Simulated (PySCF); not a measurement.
# RhN₄H₁₂ (+3): ligand-field states, part 2 of 3

PySCF 2.14.0. Atoms count from 0.

### 5 Ligand-field states: state-averaged CASSCF (angle to the S4 axis at 60°)

What the job is given:

```
{"job": {"kind": "lf", "basis": {"metal": "x2c-TZVPall", "ligand": "x2c-SVPall"}, "nevpt": true, "reuse": true}, "charge": 3, "metal": "Rh", "open_shell": "d6"}
Rh     0.000000     0.000000     0.000000
N      1.209436     1.209436     0.987500
H      1.115294     1.115294     1.998774
H      2.192128     1.037980     0.774616
H      1.037980     2.192128     0.774616
N     -1.209436    -1.209436     0.987500
H     -1.115294    -1.115294     1.998774
H     -2.192128    -1.037980     0.774616
H     -1.037980    -2.192128     0.774616
N     -1.209436     1.209436    -0.987500
H     -1.115294     1.115294    -1.998774
H     -2.192128     1.037980    -0.774616
H     -1.037980     2.192128    -0.774616
N      1.209436    -1.209436    -0.987500
H      1.115294    -1.115294    -1.998774
H      2.192128    -1.037980    -0.774616
H      1.037980    -2.192128    -0.774616
```

With the program's defaults for keys left out, this is: state-averaged CASSCF of the metal d shell, SC-NEVPT2 on the averaged canonical orbitals, state-interaction spin-orbit coupling.

What it wrote:

```text
basis functions 179, electrons 82, active (6e, 5o)
start from the orbitals of the previous structure
stage 1: DIIS on the effective Fock matrix, level shift 0.30
cycle   1  E = -4998.4034959085  dE = -4.998e+03  max|g| = 5.082e+00
cycle   2  E = -5004.1622478426  dE = -5.759e+00  max|g| = 5.340e-01
cycle   3  E = -5004.6087830564  dE = -4.465e-01  max|g| = 1.890e-01
cycle   4  E = -5004.6598091101  dE = -5.103e-02  max|g| = 1.034e-01
cycle   5  E = -5004.6763641745  dE = -1.656e-02  max|g| = 3.293e-02
cycle   6  E = -5004.6788866420  dE = -2.522e-03  max|g| = 1.431e-02
cycle   7  E = -5004.6794133627  dE = -5.267e-04  max|g| = 6.264e-03
cycle   8  E = -5004.6795180911  dE = -1.047e-04  max|g| = 2.863e-03
cycle   9  E = -5004.6795423275  dE = -2.424e-05  max|g| = 1.236e-03
cycle  10  E = -5004.6795465187  dE = -4.191e-06  max|g| = 5.353e-04
cycle  11  E = -5004.6795473318  dE = -8.131e-07  max|g| = 2.325e-04
cycle  12  E = -5004.6795474967  dE = -1.648e-07  max|g| = 1.009e-04
cycle  13  E = -5004.6795475322  dE = -3.557e-08  max|g| = 5.179e-05
cycle  14  E = -5004.6795475425  dE = -1.028e-08  max|g| = 2.879e-05
cycle  15  E = -5004.6795475446  dE = -2.052e-09  max|g| = 1.754e-05
cycle  16  E = -5004.6795475453  dE = -7.349e-10  max|g| = 1.018e-05
cycle  17  E = -5004.6795475456  dE = -2.792e-10  max|g| = 8.531e-06
converged average energy = -5004.6795475456

 mult deg   label        CASSCF/cm-1   NEVPT2/cm-1
   3   1   3A2                 0.0           0.0
   1   1   1B1              6144.1        5339.0
   1   1   1B2              9576.7        7672.7
   3   2   3E               7715.3        9663.1
   1   1   1A1             11586.0       11208.4
   5   1   5A1              3718.2       14468.5
   5   1   5B1              4258.9       15005.0
   1   2   1E              16095.2       16349.2
   3   2   3E              10510.2       17258.1
   1   2   1E              18103.4       24320.3
   3   2   3E              18259.5       24459.4
   3   1   3A2             17797.8       25639.2
   3   1   3B2             18329.0       26155.6
   1   1   1A1             24051.0       26797.6
   3   1   3A1             18494.7       27094.5
   3   1   3B1             18913.5       27713.5
   3   1   3A1             23042.9       29042.2
   3   1   3B1             21494.0       30191.8
   5   2   5E              16344.3       31008.5
   1   1   1B2             23910.4       31262.4
   3   1   3B1             25014.7       31963.3
   3   1   3A1             25746.5       32069.9
   1   2   1E              27982.1       32639.6
   1   1   1A2             26914.4       33734.7
   1   1   1B1             27393.3       33818.7
   3   1   3B1             28529.2       35952.0
   1   1   1B1             30682.6       36240.7
   3   1   3B2             30631.1       36335.8
   3   2   3E              28607.9       36693.1
   3   1   3A2             30324.2       36903.3
   1   1   1A1             31011.2       37280.7
   5   1   5B2             24796.4       39763.3
   1   1   1A1             40502.0       41901.2
   1   1   1A2             37853.8       42651.8
   1   2   1E              36577.6       42797.6
   1   1   1A1             34381.9       43058.5
   3   2   3E              31271.3       43275.6
   3   2   3E              33127.8       44348.4
   1   1   1B2             40685.8       44520.5
   3   2   3E              35813.5       45349.0
   1   1   1B1             38947.3       47477.8
   1   2   1E              38293.7       49956.0
   3   2   3E              42798.1       50048.3
   3   2   3E              38725.8       50139.5
   1   2   1E              44192.5       50983.5
   3   1   3A1             40283.8       51830.6
   3   1   3B2             40399.8       53392.3
   3   1   3A2             42259.2       54594.2
   1   2   1E              50537.8       57658.4
   3   1   3B2             45467.7       58009.4
   3   1   3A2             46583.5       58520.9
   1   2   1E              51097.7       58716.8
   1   1   1B2             47032.7       59326.5
   1   1   1A1             47942.0       59567.1
   1   1   1B1             50250.8       61057.3
   3   1   3B1             55101.0       61774.4
   3   2   3E              53347.5       62323.3
   1   1   1A1             58014.0       64022.6
   3   1   3A2             54411.7       65523.5
   1   1   1B2             56336.8       65982.9

spin-orbit levels / cm-1
      0.00  x1  3A2 0.98
     61.74  x2  3A2 0.99
   5344.71  x1  1B1 0.97
   7455.45  x1  1B2 0.89 3E 0.09
   9430.24  x1  3E 0.94
   9549.30  x1  3E 0.87 1A1 0.07 5B1 0.05
   9588.54  x2  3E 0.95
   9660.15  x1  3E 0.88 1B2 0.08
   9763.66  x1  3E 0.94 5B1 0.05
  11386.80  x1  1A1 0.90 3E 0.06
  14761.87  x1  5A1 0.96
  14767.23  x2  5A1 0.96
  14779.38  x1  5A1 0.94 5B1 0.03
  14795.58  x1  5A1 0.97
  15311.71  x1  5B1 0.93
  15330.47  x2  5B1 0.93 3E 0.03
  15402.17  x1  5B1 0.91 3E 0.05 3E 0.04
  15410.71  x1  5B1 0.89 3E 0.05 3E 0.03
  16377.51  x2  1E 0.97
  17294.64  x1  3E 0.97
  17341.63  x1  3E 0.96
  17478.47  x2  3E 0.96
  17795.95  x1  3E 0.96 5B1 0.03
  17869.56  x1  3E 0.92 5B1 0.03
  24468.36  x1  3E 0.97
  24483.49  x2  1E 0.88 3E 0.09
  24492.89  x1  3E 0.94 3B2 0.04
  24553.01  x2  3E 0.84 1E 0.09
  24728.05  x1  3E 0.97
  24760.66  x1  3E 0.96
```

Run time: 9.5 s. Hardware: 1 thread of AMD EPYC 9R45, shared host; peak memory 0.47 GiB.

Warnings kept with the result: strongly covalent, metal-shell active space is small for this complex.

Key values:

```
             quantity      value
spin-orbit constant ζ  1020 cm⁻¹
```

Powder susceptibility:

| T (K) | χT (cm³ K/mol) | μ(eff) |
| --- | --- | --- |
| 2 | 0.053 | 0.65 |
| 20 | 0.522 | 2.04 |
| 100 | 1.081 | 2.94 |
| 300 | 1.131 | 3.01 |

### 6 Ligand-field states: state-averaged CASSCF (angle to the S4 axis at 65°)

What the job is given:

```
{"job": {"kind": "lf", "basis": {"metal": "x2c-TZVPall", "ligand": "x2c-SVPall"}, "nevpt": true, "reuse": true}, "charge": 3, "metal": "Rh", "open_shell": "d6"}
Rh     0.000000     0.000000     0.000000
N      1.265691     1.265691     0.834671
H      1.234231     1.234231     1.853700
H      2.233720     1.079573     0.572602
H      1.079573     2.233720     0.572602
N     -1.265691    -1.265691     0.834671
H     -1.234231    -1.234231     1.853700
H     -2.233720    -1.079573     0.572602
H     -1.079573    -2.233720     0.572602
N     -1.265691     1.265691    -0.834671
H     -1.234231     1.234231    -1.853700
H     -2.233720     1.079573    -0.572602
H     -1.079573     2.233720    -0.572602
N      1.265691    -1.265691    -0.834671
H      1.234231    -1.234231    -1.853700
H      2.233720    -1.079573    -0.572602
H      1.079573    -2.233720    -0.572602
```

Level: state-averaged CASSCF of the metal d shell, SC-NEVPT2 on the averaged canonical orbitals, state-interaction spin-orbit coupling.

What it wrote:

```text
basis functions 179, electrons 82, active (6e, 5o)
start from the orbitals of the previous structure
stage 1: DIIS on the effective Fock matrix, level shift 0.30
cycle   1  E = -5002.5747360072  dE = -5.003e+03  max|g| = 3.439e+00
cycle   2  E = -5004.5110342212  dE = -1.936e+00  max|g| = 3.035e-01
cycle   3  E = -5004.6499034059  dE = -1.389e-01  max|g| = 7.588e-02
cycle   4  E = -5004.6651989488  dE = -1.530e-02  max|g| = 4.367e-02
cycle   5  E = -5004.6688807070  dE = -3.682e-03  max|g| = 1.835e-02
cycle   6  E = -5004.6694606279  dE = -5.799e-04  max|g| = 7.801e-03
cycle   7  E = -5004.6695850239  dE = -1.244e-04  max|g| = 3.390e-03
cycle   8  E = -5004.6696059253  dE = -2.090e-05  max|g| = 1.322e-03
cycle   9  E = -5004.6696106934  dE = -4.768e-06  max|g| = 5.811e-04
cycle  10  E = -5004.6696115588  dE = -8.654e-07  max|g| = 2.707e-04
cycle  11  E = -5004.6696117316  dE = -1.729e-07  max|g| = 1.140e-04
cycle  12  E = -5004.6696117587  dE = -2.707e-08  max|g| = 5.302e-05
cycle  13  E = -5004.6696117671  dE = -8.383e-09  max|g| = 2.579e-05
cycle  14  E = -5004.6696117687  dE = -1.566e-09  max|g| = 1.427e-05
cycle  15  E = -5004.6696117691  dE = -4.829e-10  max|g| = 8.146e-06
converged average energy = -5004.6696117691

 mult deg   label        CASSCF/cm-1   NEVPT2/cm-1
   3   1   3A2                 0.0           0.0
   1   1   1B1              6641.7        5804.7
   1   1   1B2              9975.9        8185.9
   1   1   1A1             13242.7       12679.8
   3   2   3E               7512.2       13650.9
   3   2   3E              14201.2       18654.2
   5   1   5A1              8791.0       20033.8
   5   1   5B1              9470.9       20602.3
   1   2   1E              15424.6       20827.7
   3   2   3E              18340.0       22174.6
   1   2   1E              20859.0       24145.1
   3   1   3B1             17113.1       27481.6
   1   2   1E              30313.4       31495.5
   3   1   3A2             23509.3       31761.2
   3   1   3B2             23923.2       32254.2
   3   1   3A1             23544.5       32519.4
   5   2   5E              18255.0       33053.9
   3   1   3B1             24759.4       33577.9
   3   1   3A1             28025.7       34667.6
   1   1   1A1             26553.8       36162.4
   1   1   1B1             28258.1       36826.6
   1   1   1B2             29358.8       37159.6
   3   1   3B1             31506.5       37434.7
   3   1   3B1             30432.1       37566.4
   3   1   3A1             31238.1       37971.9
   1   1   1A2             32519.7       39597.2
   1   1   1B1             33615.4       39767.8
   1   1   1A1             33603.0       39850.4
   3   1   3B2             35816.5       42682.8
   3   1   3A2             35977.9       43487.6
   1   1   1A1             39117.2       43751.2
   1   1   1B1             39528.1       45109.9
   3   2   3E              33583.9       46084.7
   3   2   3E              34672.2       46680.1
   3   2   3E              37221.0       48413.6
   1   1   1A2             42728.5       49123.7
   1   1   1B2             45856.7       50638.6
   5   1   5B2             35368.5       50787.1
   1   1   1A1             47917.3       50804.6
   1   2   1E              40239.3       51980.0
   3   2   3E              40830.3       52116.0
   3   2   3E              43839.5       52936.5
   1   2   1E              46045.1       55607.0
   1   2   1E              48929.4       57511.6
   1   1   1A1             54495.5       60044.5
   3   2   3E              52742.3       61131.8
   1   2   1E              54897.1       62494.7
   3   1   3B2             49330.8       63325.5
   3   1   3A1             51500.8       63560.6
   3   1   3A2             49809.7       63784.2
   3   2   3E              56217.7       63904.8
   3   1   3A2             53042.5       66062.0
   1   2   1E              59765.0       66527.8
   3   1   3B2             53915.6       66688.7
   1   1   1A2             56526.7       68925.3
   1   1   1B2             57090.3       69868.7
   1   1   1A1             60651.6       70074.7
   3   1   3A2             60783.2       70281.8
   3   1   3B2             62124.2       72332.0
   1   1   1B1             60880.4       72718.5

spin-orbit levels / cm-1
      0.00  x1  3A2 0.98
     73.58  x2  3A2 0.99
   5776.32  x1  1B1 0.97
   7950.48  x1  1B2 0.92 3E 0.07
  12461.34  x1  1A1 0.81 3E 0.16
  13703.46  x1  3E 0.98
  13873.87  x2  3E 0.98
  13909.80  x1  3E 0.91 1B2 0.07
  14128.98  x1  3E 0.99
  14417.66  x1  3E 0.81 1A1 0.15
  18327.61  x1  3E 0.76 5A1 0.16 5B1 0.06
  18404.01  x1  3E 0.81 5A1 0.17
  18410.46  x2  3E 0.82 5B1 0.08 5A1 0.08
  18497.70  x1  3E 0.74 5B1 0.17 5A1 0.05
  18508.10  x1  3E 0.82 5B1 0.17
  20335.62  x1  5A1 0.91 5B1 0.05
  20390.43  x2  5A1 0.88 5B1 0.06 3E 0.05
  20529.84  x1  5A1 0.73 5B1 0.19 3E 0.07
  20587.58  x1  5A1 0.81 3E 0.17
  20817.49  x2  5B1 0.67 3E 0.13 3E 0.11
  20856.12  x1  5B1 0.64 3E 0.19 3E 0.15
  20882.11  x1  5B1 0.60 3E 0.20 3E 0.17
  20882.79  x1  5B1 0.65 3E 0.16 5A1 0.09
  21056.83  x2  1E 0.91 5B1 0.05
  22210.25  x1  3E 0.97
  22398.08  x1  3E 0.88 5B1 0.10
  22543.01  x2  3E 0.84 5B1 0.13
  22895.91  x1  3E 0.79 5B1 0.18
  22906.93  x1  3E 0.79 5B1 0.17
  24118.48  x2  1E 0.93 3B1 0.05
```

Run time: 9.1 s. Hardware: 1 thread of AMD EPYC 9R45, shared host; peak memory 0.46 GiB.

Warnings kept with the result: strongly covalent, metal-shell active space is small for this complex.

From this job:

| quantity | value |
| --- | --- |
| spin-orbit constant ζ | 1030 cm⁻¹ |

Powder susceptibility:

| T (K) | χT (cm³ K/mol) | μ(eff) |
| --- | --- | --- |
| 2 | 0.047 | 0.61 |
| 20 | 0.466 | 1.93 |
| 100 | 1.109 | 2.98 |
| 300 | 1.176 | 3.07 |

### 7 Ligand-field states: state-averaged CASSCF (angle to the S4 axis at 72°)

What the job is given:

```
{"job": {"kind": "lf", "basis": {"metal": "x2c-TZVPall", "ligand": "x2c-SVPall"}, "nevpt": true, "reuse": true}, "charge": 3, "metal": "Rh", "open_shell": "d6"}
Rh     0.000000     0.000000     0.000000
N      1.328185     1.328185     0.610309
H      1.384773     1.384773     1.627164
H      2.270715     1.116568     0.282812
H      1.116568     2.270715     0.282812
N     -1.328185    -1.328185     0.610309
H     -1.384773    -1.384773     1.627164
H     -2.270715    -1.116568     0.282812
H     -1.116568    -2.270715     0.282812
N     -1.328185     1.328185    -0.610309
H     -1.384773     1.384773    -1.627164
H     -2.270715     1.116568    -0.282812
H     -1.116568     2.270715    -0.282812
N      1.328185    -1.328185    -0.610309
H      1.384773    -1.384773    -1.627164
H      2.270715    -1.116568    -0.282812
H      1.116568    -2.270715    -0.282812
```

Method: state-averaged CASSCF of the metal d shell, SC-NEVPT2 on the averaged canonical orbitals, state-interaction spin-orbit coupling.

What it wrote:

```text
basis functions 179, electrons 82, active (6e, 5o)
start from the orbitals of the previous structure
stage 1: DIIS on the effective Fock matrix, level shift 0.30
cycle   1  E = -5000.7211266285  dE = -5.001e+03  max|g| = 6.723e+00
cycle   2  E = -5004.3519328721  dE = -3.631e+00  max|g| = 3.314e-01
cycle   3  E = -5004.6088852844  dE = -2.570e-01  max|g| = 1.141e-01
cycle   4  E = -5004.6351615508  dE = -2.628e-02  max|g| = 6.754e-02
cycle   5  E = -5004.6447270347  dE = -9.565e-03  max|g| = 2.489e-02
cycle   6  E = -5004.6462658742  dE = -1.539e-03  max|g| = 9.984e-03
cycle   7  E = -5004.6465938086  dE = -3.279e-04  max|g| = 4.684e-03
cycle   8  E = -5004.6466482089  dE = -5.440e-05  max|g| = 2.296e-03
cycle   9  E = -5004.6466627571  dE = -1.455e-05  max|g| = 1.125e-03
cycle  10  E = -5004.6466654668  dE = -2.710e-06  max|g| = 5.104e-04
cycle  11  E = -5004.6466662262  dE = -7.594e-07  max|g| = 2.857e-04
cycle  12  E = -5004.6466664301  dE = -2.038e-07  max|g| = 1.718e-04
cycle  13  E = -5004.6466664872  dE = -5.710e-08  max|g| = 1.192e-04
cycle  14  E = -5004.6466665076  dE = -2.046e-08  max|g| = 8.169e-05
cycle  15  E = -5004.6466665164  dE = -8.800e-09  max|g| = 5.792e-05
cycle  16  E = -5004.6466665203  dE = -3.852e-09  max|g| = 4.338e-05
cycle  17  E = -5004.6466665224  dE = -2.118e-09  max|g| = 3.144e-05
cycle  18  E = -5004.6466665230  dE = -6.039e-10  max|g| = 2.815e-05
cycle  19  E = -5004.6466665235  dE = -4.675e-10  max|g| = 2.425e-05
cycle  20  E = -5004.6466665238  dE = -3.529e-10  max|g| = 2.092e-05
cycle  21  E = -5004.6466665241  dE = -2.819e-10  max|g| = 1.756e-05
cycle  22  E = -5004.6466665243  dE = -1.555e-10  max|g| = 1.561e-05
cycle  23  E = -5004.6466665244  dE = -1.291e-10  max|g| = 1.360e-05
cycle  24  E = -5004.6466665245  dE = -1.028e-10  max|g| = 1.160e-05
cycle  25  E = -5004.6466665246  dE = -7.185e-11  max|g| = 1.029e-05
cycle  26  E = -5004.6466665246  dE = -3.911e-11  max|g| = 9.450e-06
converged average energy = -5004.6466665246

 mult deg   label        CASSCF/cm-1   NEVPT2/cm-1
   3   1   3A2                 0.0           0.0
   1   1   1B1              7521.9        6779.3
   3   2   3E               3020.2        7380.3
   1   1   1B2             10385.5        8862.0
   1   2   1E              11652.0       15161.8
   1   1   1A1             12944.2       15186.5
   3   2   3E              12231.0       15620.0
   3   1   3B1              8855.4       17015.3
   1   1   1A1             18930.3       23135.0
   1   2   1E              20291.3       23140.6
   1   1   1B1             20353.9       26697.2
   5   1   5A1             16270.4       27529.7
   5   1   5B1             16940.8       27893.4
   3   2   3E              28935.4       34050.9
   5   2   5E              20923.7       34877.5
   3   1   3A1             30962.4       39758.6
   3   1   3A2             31998.7       40230.3
   3   1   3B2             32358.5       40847.0
   3   1   3B1             32644.1       41232.3
   1   2   1E              39524.4       41629.1
   3   1   3A1             35196.9       42354.2
   1   1   1A1             37928.6       43315.5
   3   1   3B1             37567.8       43493.9
   1   1   1B2             37702.8       45545.3
   3   1   3B1             38681.4       45795.1
   3   1   3A1             39237.3       46162.1
   1   1   1B1             40667.9       47231.9
   3   2   3E              36048.6       47523.2
   1   1   1A2             40811.6       47790.1
   3   2   3E              37540.7       49148.3
   3   2   3E              40575.0       50744.2
   1   1   1A1             45937.8       50898.0
   3   1   3B2             41317.6       51095.3
   1   1   1B1             46324.7       51569.3
   3   1   3A2             40985.3       52308.4
   1   2   1E              43065.6       53792.2
   3   2   3E              44236.3       54704.5
   1   1   1A1             53080.7       55904.2
   1   1   1A2             46691.4       57382.1
   1   1   1B2             51354.8       58581.2
   1   2   1E              50222.3       58828.4
   3   1   3A2             51541.6       60368.6
   1   2   1E              53763.9       61716.0
   3   1   3B2             54486.1       64024.9
   1   1   1A2             57996.3       64787.6
   5   1   5B2             50561.1       65932.9
   3   2   3E              57850.6       66322.3
   1   1   1B2             64019.1       71625.4
   1   2   1E              65671.5       72744.0
   3   2   3E              63642.5       73543.5
   1   1   1A1             70943.3       76538.9
   3   1   3A1             68213.7       80227.9
   3   1   3B2             68353.1       81010.1
   3   1   3A2             68548.4       81678.0
   3   2   3E              71690.6       81840.5
   1   2   1E              74292.2       82391.6
   3   1   3B2             73935.3       84981.7
   3   1   3A2             75517.9       85675.1
   1   1   1A1             75455.8       86730.7
   1   1   1B2             75775.2       87537.8

spin-orbit levels / cm-1
      0.00  x1  3A2 0.96 3E 0.04
    108.41  x2  3A2 0.97
   6043.44  x1  1B1 0.59 3E 0.39
   6356.43  x1  3E 0.75 1B2 0.24
   7798.83  x2  3E 0.96
   8062.99  x1  3E 0.94 3A2 0.04
   8063.25  x1  3E 1.00
   8250.53  x1  3E 0.61 1B1 0.38
  10080.90  x1  1B2 0.76 3E 0.23
  15060.11  x1  1A1 0.52 3E 0.47
  15399.98  x2  1E 0.87 3B1 0.11
  15618.55  x1  3E 0.77 3B1 0.23
  15719.63  x2  3E 0.87 3B1 0.09 1E 0.03
  15834.71  x1  3E 1.00
  16184.54  x1  3E 0.52 1A1 0.47
  16263.87  x1  3E 0.96
  17789.99  x2  3B1 0.76 3E 0.11 1E 0.08
  18142.47  x1  3B1 0.75 3E 0.23
  23708.04  x2  1E 0.97
  23889.37  x1  1A1 0.97
  27221.05  x1  1B1 0.98
  27699.98  x1  5A1 0.78 5B1 0.17
  27710.22  x1  5A1 0.82 5B1 0.13
  27717.89  x2  5A1 0.85 5B1 0.11
  27770.90  x1  5A1 0.97
  27973.45  x1  5B1 0.96 3E 0.03
  28037.80  x1  5B1 0.79 5A1 0.19
  28104.65  x2  5B1 0.86 5A1 0.12
  28154.35  x1  5B1 0.84 5A1 0.15
  34058.28  x1  3E 0.97
```

Wall time 11 s (1 thread of AMD EPYC 9R45, shared host); peak memory 0.47 GiB.

Warnings kept with the result: an active orbital is not mainly the metal shell.


(Part 2 of 3 ends here.)
